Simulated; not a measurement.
# InH3: a trial structure relaxed

Aim: relax InH3 from this start, TmCd3 type (Cmcm, No. 63), and see where it ends.

Method: DFT PBE, scalar-relativistic, plane waves, PAW.

1 further run of the same task is left out (it didn't finish).

### Step 1. Starting point

Symmetry: Cmcm, No. 63, orthorhombic system. Conventional cell: a = 5.410 Å, b = 8.087 Å, c = 3.652 Å, α = 90.00°, β = 90.00°, γ = 90.00°. In (site symmetry m2m) is surrounded by 12 H at 2.40 to 2.73 Å. Around H (site symmetry m2m) lie 8 H at 2.25 to 2.47 Å and 4 In at 2.40 to 2.73 Å. H (site symmetry m) has 7 H at 2.25 to 2.47 Å and 4 In at 2.41 to 2.49 Å as nearest neighbours.

Structure file:

```cif
data_structure
_symmetry_space_group_name_H-M 'P 1'
_symmetry_Int_Tables_number 1
_cell_length_a 4.8647
_cell_length_b 4.8647
_cell_length_c 3.6522
_cell_angle_alpha 90.000
_cell_angle_beta 90.000
_cell_angle_gamma 112.433
_cell_volume 79.89
loop_
_atom_site_label
_atom_site_type_symbol
_atom_site_fract_x
_atom_site_fract_y
_atom_site_fract_z
_atom_site_occupancy
In1 In 0.63210 0.36790 0.25000 1
In2 In 0.36790 0.63210 0.75000 1
H1 H 0.17510 0.82490 0.25000 1
H2 H 0.82490 0.17510 0.75000 1
H3 H 0.11790 0.30790 0.25000 1
H4 H 0.88210 0.69210 0.75000 1
H5 H 0.30790 0.11790 0.75000 1
H6 H 0.69210 0.88210 0.25000 1
```

This is candidate A: TmCd3 type (Cmcm, No. 63).

### Step 2. A first look at the start (candidate A)

input.yaml

```yaml
crystal:
  lattice:
    - [2.7050578488, -4.0433055301, 0.0]
    - [2.7050578488, 4.0433055301, 0.0]
    - [0.0, 0.0, 3.6521898873]
  atoms:
    - { symbol: In, position: [0.6321, 0.3679, 0.25] }
    - { symbol: In, position: [0.3679, 0.6321, 0.75] }
    - { symbol: H, position: [0.1751, 0.8249, 0.25] }
    - { symbol: H, position: [0.8249, 0.1751, 0.75] }
    - { symbol: H, position: [0.1179, 0.3079, 0.25] }
    - { symbol: H, position: [0.8821, 0.6921, 0.75] }
    - { symbol: H, position: [0.3079, 0.1179, 0.75] }
    - { symbol: H, position: [0.6921, 0.8821, 0.25] }
basis:
  ecutwfc: 420
kpoints:
  mp_grid: { grid: [4, 4, 6] }
hamiltonian:
  xc: pbe
scf:
  occupations: { method: gaussian, width: 0.1 }
  lower_state_search: "off"
output:
  forces: true
  stress: true
  eigenvalues: true
```

On the command line:

```bash
> dft run input.yaml --threads 1 --pin off --max-ram 2560MiB --backend cpu --events-out ev --progress --plain --runs-dir out
```

Output, shortened:

```text
Warning: RAYON_NUM_THREADS=1 ignored (pool sized by the plan → 1); use --threads N
[...]
Pseudopotentials: kind: paw
Pseudopotential: In, paw, valence charge 13, recommended cutoff 420 eV (normal), In.paw
Pseudopotential: H, paw, valence charge 1, recommended cutoff 420 eV (normal), H.paw
Functional definition: PBE
[...]
Crystal: 8 atoms, lattice volume = 79.891 Å³
Basis set: ecut = 420 eV, 1553 PW (Γ), exchange–correlation on 72×72×50 points (8 copies of the dense FFT grid, shifted against one another)
Bands: 24, of which v1, the nominal top of the filled ones, is band 16 counted from 1 (15 counted from 0)
Symmetry: 8 space group operations
Space group: Cmcm (ITA 63), of the structure as read, at distance tolerance 4.3e-5 Å
[...]
Fermi energy:    6.186921 eV
[...]
--- Forces (eV/Å), atoms counted from 1 ---
  atom   1  In     0.00000000    -2.27032736     0.00000000
  atom   2  In     0.00000000     2.27032736     0.00000000
  atom   3  H      0.00000000    -0.35046633     0.00000000
  atom   4  H      0.00000000     0.35046633     0.00000000
  atom   5  H      0.46128346     0.15070165     0.00000000
  atom   6  H     -0.46128346    -0.15070165     0.00000000
  atom   7  H      0.46128346    -0.15070165     0.00000000
  atom   8  H     -0.46128346     0.15070165     0.00000000
[...]
--- Stress (GPa, compression-positive) ---
       -7.917902       0.000000       0.000000
        0.000000      -1.412900       0.000000
        0.000000       0.000000      -0.226401
  P = ⅓ Tr σ = -3.1857 GPa (-31.857 kbar)
--- Band table (eV; the first three rows and the last of 28) ---
[... band rows left out ...]
[...]
```

Wall time 5.1 s (1 thread of Arm Neoverse N1, shared host); peak memory 0.33 GiB.

Read-out: pressure -3.2 GPa, largest force 2.27 eV/Å, gap on this mesh none (metal). Stress or forces are large, so a loose relaxation on a coarse mesh comes first.

### Step 3. Rough relaxation on the coarse mesh (candidate A)

Edit input.yaml of step 2 so:

```diff
@@ -27 +27,6 @@
   eigenvalues: true
+relax:
+  adjacent_minimum: "off"
+  f_tol: 0.04
+  max_steps: 70
+  cell: { stress_tol: 0.4 }
```

On the command line:

```bash
> dft run input.yaml --threads 1 --pin off --max-ram 2560MiB --backend cpu --events-out ev --progress --plain --runs-dir out
```

Output:

```text
Warning: RAYON_NUM_THREADS=1 ignored (pool sized by the plan → 1); use --threads N
Engine: dft, aarch64-unknown-linux-gnu
Pseudopotentials: kind: paw
Pseudopotential: In, paw, valence charge 13, recommended cutoff 420 eV (normal), In.paw
Pseudopotential: H, paw, valence charge 1, recommended cutoff 420 eV (normal), H.paw
Functional definition: PBE
  parameter kappa = 0.804
  parameter beta = 0.06672455060314922
  exchange = pbe_x(kappa = kappa, mu = beta*pi^2/3)
  correlation = pbe_c(beta = beta)
Crystal: 8 atoms, lattice volume = 79.891 Å³
Basis set: ecut = 420 eV, 1553 PW (Γ), exchange–correlation on 72×72×50 points (8 copies of the dense FFT grid, shifted against one another)
Bands: 24, of which v1, the nominal top of the filled ones, is band 16 counted from 1 (15 counted from 0)
Symmetry: 8 space group operations
Space group: Cmcm (ITA 63), of the structure as read, at distance tolerance 4.3e-5 Å
k-points: 28 of 96
Non-local potential: In, projectors of the file, l = 0: 2, l = 1: 2, l = 2: 2, l = 3: 2
Non-local potential: H, projectors of the file, l = 0: 2, l = 1: 1
PAW form: soft (Blöchl's): semilocal exchange-correlation on the pseudo side does not see the compensation charge
PAW one-centre angular grid: In, 590 points (default); XC on 64 Gauss nodes
PAW one-centre angular grid: H, 110 points (default); XC on 64 Gauss nodes
Initial density: superposition of atomic densities (neutral atoms: chi_scale 0, normalization atom), corrected by the library's trained network
Initial wavefunctions: pseudopotential atomic-orbital guess
Functional: x = pbe(κ = 0.804, μ = 0.2195149727645171), c = pbe(β = 0.06672455060314922)
SCF iter   1: F=—  HF=-11283.037569 eV  |F-HF|=—  |Δ(HF+E_count)|=         —  Δρ=4.28e-3  dr2=1.99e-2  ethr=1.77e-3  ⟨swp⟩=6.0  Hψ=3241  notcnv=0  defer=20
preconditioner: auto → Kerker (q_TF=auto, 2.342 Å⁻¹)  [metal: Δε(μ)=0.082 eV  Ē_g=15.233 eV  σ=0.100 eV  W_gap=0.44  n_scr=22 (ndim 8)  ℏωp=23.5 eV  f_vac=0.000  D(μ)=2.28/eV (n_scr^D=16)]
SCF iter   2: F=—  HF=-11283.032657 eV  |F-HF|=—  |Δ(HF+E_count)|=   4.91e-3  Δρ=1.90e-3  dr2=4.67e-3  ethr=6.23e-5  ⟨swp⟩=1.0  Hψ=896  notcnv=0  defer=23
SCF iter   3: F=—  HF=-11283.032147 eV  |F-HF|=—  |Δ(HF+E_count)|=   5.10e-4  Δρ=6.24e-4  dr2=2.72e-4  ethr=1.46e-5  ⟨swp⟩=2.3  Hψ=730  notcnv=0  defer=23
SCF iter   4: F=—  HF=-11283.032150 eV  |F-HF|=—  |Δ(HF+E_count)|=   3.42e-6  Δρ=2.05e-4  dr2=3.52e-5  ethr=8.49e-7  ⟨swp⟩=2.0  Hψ=1061  notcnv=0  defer=23
SCF iter   5: F=—  HF=-11283.032152 eV  |F-HF|=—  |Δ(HF+E_count)|=   1.48e-6  Δρ=5.22e-5  dr2=1.89e-6  ethr=1.10e-7  ⟨swp⟩=2.3  Hψ=742  notcnv=0  defer=23
SCF iter   6: F=—  HF=-11283.032152 eV  |F-HF|=—  |Δ(HF+E_count)|=   4.55e-7  Δρ=1.23e-5  dr2=1.75e-7  ethr=5.90e-9  ⟨swp⟩=2.1  Hψ=1043  notcnv=0  defer=23
SCF iter   7: F=-11283.032152 eV  HF=-11283.032152 eV  |F-HF|=2.81e-9  |Δ(HF+E_count)|=   7.09e-8  Δρ=4.32e-6  dr2=2.72e-8  ethr=3.13e-10  ⟨swp⟩=8.5  Hψ=2812  notcnv=0
SCF 1 converged in 7 iterations: F = -11283.032152 eV  dr2 = 2.72e-8
relax step   1: F+E_penalty+E_count = -11283.03215222 eV  Δ(F+E_penalty+E_count) = +0.000e0 eV  max|allowed force component| = 2.270e0 eV/Å  Δτ_max = 0.0000 Å  P = -3.186 GPa  Ω = 79.891 Å³  (7 SCF iters, dr2 threshold 1.00e-7 eV, accepted)
[... from here on, the SCF cycles and remarks between the steps are left out, and one step in 2 is shown ...]
relax step   2: F+E_penalty+E_count = -11283.85259322 eV  Δ(F+E_penalty+E_count) = -8.204e-1 eV  max|allowed force component| = 9.436e-1 eV/Å  Δτ_max = 0.1992 Å  P = -2.738 GPa  Ω = 76.952 Å³  energy of the carried Pulay correction = +2.708e-3 eV  (6 SCF iters, dr2 threshold 8.00e-7 eV, accepted)
relax step   4: F+E_penalty+E_count = -11284.68469871 eV  Δ(F+E_penalty+E_count) = -3.623e-1 eV  max|allowed force component| = 2.760e-1 eV/Å  Δτ_max = 0.1239 Å  P = +2.059 GPa  Ω = 74.593 Å³  energy of the carried Pulay correction = +4.957e-3 eV  (6 SCF iters, dr2 threshold 8.00e-7 eV, accepted)
relax step   6: F+E_penalty+E_count = -11285.37528517 eV  Δ(F+E_penalty+E_count) = -3.386e-1 eV  max|allowed force component| = 4.065e-1 eV/Å  Δτ_max = 0.1022 Å  P = +1.122 GPa  Ω = 72.725 Å³  energy of the carried Pulay correction = +6.787e-3 eV  (6 SCF iters, dr2 threshold 8.00e-7 eV, accepted)
relax step   8: F+E_penalty+E_count = -11285.74199191 eV  Δ(F+E_penalty+E_count) = -1.047e-1 eV  max|allowed force component| = 2.379e-1 eV/Å  Δτ_max = 0.2000 Å  P = +0.079 GPa  Ω = 70.817 Å³  energy of the carried Pulay correction = +8.703e-3 eV  (6 SCF iters, dr2 threshold 8.00e-7 eV, accepted)
relax step  10: F+E_penalty+E_count = -11285.82043984 eV  Δ(F+E_penalty+E_count) = -4.040e-2 eV  max|allowed force component| = 5.612e-2 eV/Å  Δτ_max = 0.1493 Å  P = -0.649 GPa  Ω = 73.033 Å³  energy of the carried Pulay correction = +6.482e-3 eV  (6 SCF iters, dr2 threshold 8.00e-7 eV, accepted)
relax step  12: F+E_penalty+E_count = -11285.83494720 eV  Δ(F+E_penalty+E_count) = -1.606e-3 eV  max|allowed force component| = 1.324e-2 eV/Å  Δτ_max = 0.0199 Å  P = +0.087 GPa  Ω = 72.090 Å³  energy of the carried Pulay correction = +7.420e-3 eV  (4 SCF iters, dr2 threshold 8.00e-7 eV, accepted)
relax step  14: F+E_penalty+E_count = -11285.85356777 eV  Δ(F+E_penalty+E_count) = -1.174e-3 eV  max|allowed force component| = 2.690e-2 eV/Å  Δτ_max = 0.0299 Å  P = -0.139 GPa  Ω = 72.738 Å³  energy of the carried Pulay correction = -9.233e-4 eV  (5 SCF iters, dr2 threshold 7.06e-7 eV, accepted)
relax step  16: F+E_penalty+E_count = -11285.85740730 eV  Δ(F+E_penalty+E_count) = -2.174e-3 eV  max|allowed force component| = 1.667e-2 eV/Å  Δτ_max = 0.0568 Å  P = +0.286 GPa  Ω = 74.219 Å³  energy of the carried Pulay correction = -2.877e-3 eV  (7 SCF iters, accepted)
relax step  18: F+E_penalty+E_count = -11286.06074483 eV  Δ(F+E_penalty+E_count) = -1.659e-1 eV  max|allowed force component| = 1.067e-1 eV/Å  Δτ_max = 0.1923 Å  P = +4.214 GPa  Ω = 80.511 Å³  energy of the carried Pulay correction = -1.093e-2 eV  (7 SCF iters, dr2 threshold 8.00e-7 eV, accepted)
relax step  20: F+E_penalty+E_count = -11286.54301585 eV  Δ(F+E_penalty+E_count) = -2.611e-1 eV  max|allowed force component| = 2.836e-1 eV/Å  Δτ_max = 0.1773 Å  P = +3.793 GPa  Ω = 96.716 Å³  energy of the carried Pulay correction = -2.857e-2 eV  (7 SCF iters, dr2 threshold 8.00e-7 eV, accepted)
relax step  22: F+E_penalty+E_count = -11287.23261313 eV  Δ(F+E_penalty+E_count) = -4.116e-1 eV  max|allowed force component| = 5.691e-1 eV/Å  Δτ_max = 0.1907 Å  P = -0.380 GPa  Ω = 118.179 Å³  energy of the carried Pulay correction = -4.724e-2 eV  (6 SCF iters, dr2 threshold 8.00e-7 eV, accepted)
relax step  24: F+E_penalty+E_count = -11287.49161871 eV  Δ(F+E_penalty+E_count) = -5.656e-2 eV  max|allowed force component| = 4.158e-1 eV/Å  Δτ_max = 0.1921 Å  P = +1.632 GPa  Ω = 117.492 Å³  energy of the carried Pulay correction = -4.644e-2 eV  (6 SCF iters, dr2 threshold 8.00e-7 eV, accepted)
relax step  26: F+E_penalty+E_count = -11287.65187983 eV  Δ(F+E_penalty+E_count) = -3.374e-2 eV  max|allowed force component| = 8.242e-2 eV/Å  Δτ_max = 0.0729 Å  P = +0.474 GPa  Ω = 113.204 Å³  energy of the carried Pulay correction = -4.336e-2 eV  (6 SCF iters, dr2 threshold 8.00e-7 eV, accepted)
relax step  28: F+E_penalty+E_count = -11287.71538358 eV  Δ(F+E_penalty+E_count) = -1.994e-2 eV  max|allowed force component| = 5.866e-2 eV/Å  Δτ_max = 0.1730 Å  P = -0.023 GPa  Ω = 108.205 Å³  energy of the carried Pulay correction = -3.994e-2 eV  (8 SCF iters, accepted)
relax step  30: F+E_penalty+E_count = -11287.71968251 eV  Δ(F+E_penalty+E_count) = -1.347e-3 eV  max|allowed force component| = 2.113e-2 eV/Å  Δτ_max = 0.0215 Å  P = +0.119 GPa  Ω = 105.802 Å³  energy of the carried Pulay correction = -3.804e-2 eV  (5 SCF iters, dr2 threshold 1.98e-7 eV, accepted)
relax step  32: F+E_penalty+E_count = -11288.00999037 eV  Δ(F+E_penalty+E_count) = -9.023e-2 eV  max|allowed force component| = 1.463e-1 eV/Å  Δτ_max = 0.0329 Å  P = +1.000 GPa  Ω = 109.798 Å³  energy of the carried Pulay correction = -3.004e-3 eV  (5 SCF iters, dr2 threshold 8.00e-7 eV, accepted)
relax step  34: F+E_penalty+E_count = -11288.12239384 eV  Δ(F+E_penalty+E_count) = -4.508e-2 eV  max|allowed force component| = 2.975e-2 eV/Å  Δτ_max = 0.0411 Å  P = +0.614 GPa  Ω = 119.113 Å³  energy of the carried Pulay correction = -9.654e-3 eV  (5 SCF iters, dr2 threshold 8.00e-7 eV, accepted)
relax step  36: F+E_penalty+E_count = -11288.16452900 eV  Δ(F+E_penalty+E_count) = -1.228e-2 eV  max|allowed force component| = 1.412e-1 eV/Å  Δτ_max = 0.0375 Å  P = -0.156 GPa  Ω = 128.781 Å³  energy of the carried Pulay correction = -1.600e-2 eV  (5 SCF iters, dr2 threshold 8.00e-7 eV, accepted)
relax step  38: F+E_penalty+E_count = -11288.16804027 eV  Δ(F+E_penalty+E_count) = +6.742e-4 eV  max|allowed force component| = 6.060e-2 eV/Å  Δτ_max = 0.0419 Å  P = +0.061 GPa  Ω = 132.886 Å³  energy of the carried Pulay correction = -1.856e-2 eV  (5 SCF iters, dr2 threshold 8.00e-7 eV, accepted)
relax step  40: F+E_penalty+E_count = -11288.16930109 eV  Δ(F+E_penalty+E_count) = +2.001e-4 eV  max|allowed force component| = 3.218e-2 eV/Å  Δτ_max = 0.0218 Å  P = +0.055 GPa  Ω = 133.995 Å³  energy of the carried Pulay correction = -1.932e-2 eV  (5 SCF iters, dr2 threshold 1.19e-7 eV, accepted)
relax step  42: F+E_penalty+E_count = -11288.23843228 eV  Δ(F+E_penalty+E_count) = -1.652e-2 eV  max|allowed force component| = 5.119e-2 eV/Å  Δτ_max = 0.0403 Å  P = +0.370 GPa  Ω = 139.336 Å³  energy of the carried Pulay correction = -3.455e-3 eV  (5 SCF iters, dr2 threshold 8.00e-7 eV, accepted)
relax step  44: F+E_penalty+E_count = -11288.25341654 eV  Δ(F+E_penalty+E_count) = -4.511e-3 eV  max|allowed force component| = 2.845e-2 eV/Å  Δτ_max = 0.0471 Å  P = +0.192 GPa  Ω = 151.855 Å³  energy of the carried Pulay correction = -1.362e-2 eV  (6 SCF iters, dr2 threshold 5.12e-7 eV, accepted)
relax step  46: F+E_penalty+E_count = -11288.23494837 eV  Δ(F+E_penalty+E_count) = +1.666e-2 eV  max|allowed force component| = 1.958e-1 eV/Å  Δτ_max = 0.0871 Å  P = +0.197 GPa  Ω = 165.068 Å³  energy of the carried Pulay correction = -2.772e-2 eV  (6 SCF iters, dr2 threshold 1.67e-7 eV, rejected (line search))
relax step  48: F+E_penalty+E_count = -11288.27840601 eV  Δ(F+E_penalty+E_count) = -2.773e-2 eV  max|allowed force component| = 1.533e-2 eV/Å  Δτ_max = 0.0000 Å  P = +0.027 GPa  Ω = 161.016 Å³  stress off target by 6.61e-2 GPa  SCF on the basis re-selected at this cell (its energy is not comparable with the rows above)  (5 SCF iters)
[... 1 line left out ...]
SCF converged after 5 iterations
Free energy (F): -11288.278406 eV
Harris-Foulkes:  -11288.278406 eV  (|F-HF|=3.76e-9)
Internal energy: -11288.278406 eV  (E = F + TS)
E sigma→0 (E₀):  -11288.278406 eV
Fermi energy:    0.837838 eV
--- Per-component energies (eV) ---
  E_band       = -311.366234
  E_kinetic    = 561.883903
  E_local      = -3865.981810  (includes V_loc(G=0)·N_el)
  E_nonlocal   = 742.207475
  E_hartree    = 1562.406618
  E_xc         = -481.292474
  E_vxc        = -263.784504  (∫ρ·V_xc dr)
  E_paw        = -8312.773486  (= ΣΔE_a)
  E_vpaw       = -610.497689  (= ΣTr[D̂ρ^β])
  E_aug_tail   = -0.006829  (compensation charges beyond the density's cutoff)
  E_ewald      = -1494.721803
  E_smearing   = -0.000000  (= −TS)
  E_closure    = 0.000000  (closes the sum)
  Σ components = -11288.278406   (vs F -11288.278406, Δ=0.00e0)
--- Forces (eV/Å), atoms counted from 1 ---
  atom   1  In     0.00000000     0.01019650     0.00000000
  atom   2  In     0.00000000    -0.01019650     0.00000000
  atom   3  H      0.00000000     0.00893717     0.00000000
  atom   4  H      0.00000000    -0.00893717     0.00000000
  atom   5  H     -0.01533200    -0.01180819     0.00000000
  atom   6  H      0.01533200     0.01180819     0.00000000
  atom   7  H     -0.01533200     0.01180819     0.00000000
  atom   8  H      0.01533200    -0.01180819     0.00000000
  max |Σ_I F_I| component: 3.47e-18 eV/Å
--- Stress (GPa, compression-positive) ---
        0.066097       0.000000       0.000000
        0.000000      -0.002149       0.000000
        0.000000       0.000000       0.016850
  P = ⅓ Tr σ = 0.0269 GPa (0.269 kbar)
--- Band table (eV; the first three rows and the last of 28) ---
  k-point 0: bands = ["-13.7921", "-13.7460", "-13.6998", "-13.5728", "-13.5402", "-13.5218", "-13.4834", "-13.4792", "-13.4317", "-13.4314", "-7.5110", "-4.2567", "-2.2439", "-2.0459", "-1.9303", "-0.8573", "2.4868", "3.7501", "4.6027", "4.8467", "5.8043", "5.8077", "7.9480", "8.1101"]
  k-point 1: bands = ["-13.7688", "-13.7377", "-13.6990", "-13.5653", "-13.5392", "-13.5358", "-13.5004", "-13.4643", "-13.4427", "-13.4334", "-7.3039", "-4.2444", "-2.1871", "-2.0673", "-1.9076", "-1.8334", "3.7366", "3.8821", "4.0671", "4.4408", "4.7415", "7.6259", "7.6983", "7.8174"]
  k-point 2: bands = ["-13.7197", "-13.7105", "-13.6983", "-13.5777", "-13.5427", "-13.5359", "-13.5174", "-13.4707", "-13.4521", "-13.4382", "-6.6886", "-4.6283", "-2.7553", "-2.2289", "-2.0511", "-1.8802", "2.9840", "3.5738", "4.4901", "5.1275", "5.6014", "6.6744", "6.7754", "7.3207"]
  k-point 27: bands = ["-13.7040", "-13.7040", "-13.6398", "-13.6398", "-13.5272", "-13.5272", "-13.5082", "-13.5082", "-13.4455", "-13.4455", "-5.5898", "-5.5898", "-2.7644", "-2.7644", "-2.2022", "-2.2022", "3.3887", "3.3887", "5.0331", "5.0331", "6.5187", "6.5187", "7.9643", "7.9643"]
--- Relaxed structure (44 steps of the walk, 43 accepted, 4 SCFs on fresh bases) ---
  F+E_penalty+E_count = -11288.27840601 eV   max|allowed force component| = 1.533e-2 eV/Å   (the final SCF, on the basis selected at the relaxed cell)
  cell:  # Å, volume = 161.0164 Å³
    - [5.144566755003922, -3.5075215970185205, 0.0]
    - [5.144566755003922, 3.5075215970185205, 0.0]
    - [0.0, 0.0, 4.461604519180488]
  atoms:
    - { symbol: In, position: [0.8267269716431865, 0.17327302835681346, 0.24999999999999997] }
    - { symbol: In, position: [0.17327302835681346, 0.8267269716431865, 0.7499999999999999] }
    - { symbol: H, position: [0.09806436902070093, 0.9019356309792991, 0.24999999999999997] }
    - { symbol: H, position: [0.9019356309792991, 0.09806436902070093, 0.7499999999999999] }
    - { symbol: H, position: [-0.10407381084013859, 0.415610400586395, 0.24999999999999997] }
    - { symbol: H, position: [1.1040738108401384, 0.5843895994136048, 0.7499999999999999] }
    - { symbol: H, position: [0.415610400586395, -0.10407381084013859, 0.7499999999999999] }
    - { symbol: H, position: [0.5843895994136048, 1.1040738108401384, 0.24999999999999997] }
```

Run time: 5.1 min. Hardware: 1 thread of Arm Neoverse N1, shared host; peak memory 0.42 GiB.

Step by step:

| step | energy from step 1 (eV/cell) | largest force component (eV/Å) | pressure (GPa) | volume (Å³) |
| --- | --- | --- | --- | --- |
| 1 | 0.0000 | 2.2703 | -3.19 | 79.89 |
| 2 | -0.8204 | 0.9436 | -2.74 | 76.95 |
| 3 | -1.2903 | 0.2409 | 3.47 | 73.34 |
| 4 | -1.6525 | 0.2760 | 2.06 | 74.59 |
| 5 | -2.0046 | 0.3439 | 2.04 | 73.53 |
| 6 | -2.3431 | 0.4065 | 1.12 | 72.72 |
| 7 | -2.6052 | 0.3743 | 1.07 | 71.47 |
| 8 | -2.7098 | 0.2379 | 0.08 | 70.82 |
| 9 | -2.7479 | 0.2576 | 1.47 | 70.54 |
| 10 | -2.7883 | 0.0561 | -0.65 | 73.03 |
| 11 | -2.8012 | 0.0518 | -0.11 | 72.01 |
| 12 | -2.8028 | 0.0132 | 0.09 | 72.09 |
| 13 | -2.8202 | 0.0126 | 0.33 | 72.09 |
| 14 | -2.8214 | 0.0269 | -0.14 | 72.74 |
| 15 | -2.8231 | 0.0367 | -0.11 | 73.40 |
| 16 | -2.8253 | 0.0167 | 0.29 | 74.22 |
| 17 | -2.8627 | 0.2188 | 0.98 | 76.17 |
| 18 | -3.0286 | 0.1067 | 4.21 | 80.51 |
| 19 | -3.2498 | 0.1970 | 2.84 | 87.78 |
| 20 | -3.5109 | 0.2836 | 3.79 | 96.72 |
| 21 | -3.7889 | 0.5791 | -0.11 | 107.08 |
| 22 | -4.2005 | 0.5691 | -0.38 | 118.18 |
| 23 | -4.4029 | 0.3583 | -1.26 | 121.42 |
| 24 | -4.4595 | 0.4158 | 1.63 | 117.49 |
| 25 | -4.5860 | 0.1140 | -1.10 | 119.81 |
| 26 | -4.6197 | 0.0824 | 0.47 | 113.20 |
| 27 | -4.6633 | 0.0362 | -0.11 | 112.12 |
| 28 | -4.6832 | 0.0587 | -0.02 | 108.21 |
| 29 | -4.6862 | 0.0562 | 0.03 | 106.64 |
| 30 | -4.6875 | 0.0211 | 0.12 | 105.80 |
| 31 | -4.8876 | 0.0258 | 2.26 | 105.80 |
| 32 | -4.9778 | 0.1463 | 1.00 | 109.80 |
| 33 | -5.0452 | 0.0658 | 0.99 | 114.99 |
| 34 | -5.0902 | 0.0297 | 0.61 | 119.11 |
| 35 | -5.1201 | 0.0399 | 0.47 | 123.88 |
| 36 | -5.1324 | 0.1412 | -0.16 | 128.78 |
| 37 | -5.1366 | 0.1263 | -0.01 | 129.30 |
| 38 | -5.1359 | 0.0606 | 0.06 | 132.89 |
| 39 | -5.1373 | 0.0437 | -0.06 | 133.42 |
| 40 | -5.1371 | 0.0322 | 0.06 | 134.00 |
| 41 | -5.1898 | 0.0321 | 0.44 | 134.00 |
| 42 | -5.2063 | 0.0512 | 0.37 | 139.34 |
| 43 | -5.2168 | 0.0126 | 0.19 | 145.43 |
| 44 | -5.2213 | 0.0284 | 0.19 | 151.86 |
| 45 | -5.2195 | 0.0516 | 0.03 | 158.79 |
| 46 | -5.2028 | 0.1958 | 0.20 | 165.07 |
| 47 | -5.2185 | 0.0105 | 0.00 | 161.02 |
| 48 | -5.2463 | 0.0153 | 0.03 | 161.02 |

Step 1 is the start. Steps 13, 31, 41, 48 each repeat the geometry before them on a plane-wave basis chosen anew, so the energy can jump there without any move. Step 46 was tried and not accepted. The walk judges its steps with a correction for the finite basis (Pulay term) that this column leaves out, so accepted steps can climb here and lower ones be refused.

Lengths and angles in the start's conventional setting:

|  | before | after | change |
| --- | --- | --- | --- |
| a (Å) | 5.410 | 10.289 | +90.2 % |
| b (Å) | 8.087 | 7.015 | -13.3 % |
| c (Å) | 3.652 | 4.462 | +22.2 % |
| volume (Å³/atom) | 9.99 | 20.13 | +101.5 % |
| shortest distance (Å) | 2.254 | 1.714 | -24.0 % |
| space group (0.01 Å) | Cmcm | Cmcm | same |

The end holds layers, chains or molecules that no bond joins, and this functional has no dispersion term, so the space between them comes out too large.

Forces and stress were held to the start's 8 operations: a distortion of lower symmetry was not tested.

(Part 1 of 3 ends here.)
